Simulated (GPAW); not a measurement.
SnSe:

```
Sn Se
1.0
     0.00000    3.39084    3.39084
     3.39084    0.00000    3.39084
     3.39084    3.39084    0.00000
Sn Se
1 1
Direct
  0.00000 0.00000 0.00000
  0.75000 0.75000 0.75000
```

The cell was built by a generator and needn't be a form met in nature.

```yaml
Program: GPAW 26.7.0
Task: relaxation of cell and atoms
Functional: PBEsol
Dispersion: D3(BJ)+ATM
Potentials_or_basis: PAW data sets generated in the run's folder for this functional
Cutoff: 600 eV
Basis: pw
k_mesh: 7 × 7 × 7
Occupations: fermi-dirac, width 0.05 eV
Spin: no spin polarisation
```

At the start: pressure -2.4 GPa; volume 38.99 Å³/atom.

**Question.** How do energy, volume and symmetry change on relaxing?

**Answer.** Over 4 steps the energy falls by 16.9 meV/atom and the volume is 36.57 Å³/atom (-6.2 %); space group F-43m (No. 216, to 0.05 Å).

The path:
```
step  energy change (eV)  largest force (eV/Å)  pressure (GPa)  volume (Å³)
   1              0.0000                0.0000           -2.36        77.97
   2             -0.0124                0.0000           -1.91        77.02
   3             -0.0337                0.0000           -0.10        73.35
   4             -0.0337                0.0000           -0.02        73.15
```

Final structure:
```
Sn Se
1.0
     0.00000    3.31938    3.31938
     3.31938    0.00000    3.31938
     3.31938    3.31938    0.00000
Sn Se
1 1
Direct
  0.00000 0.00000 0.00000
  0.75000 0.75000 0.75000
```

Caveat: the real-space grid changes only in steps as the cell moves; pairwise dispersion overbinds metals, which lowers pressure and volume.

Timing: the GPAW run behind this (2 atoms in its input) took 77 s (wall time) on one thread of Arm Neoverse V1. The host was shared with other jobs.
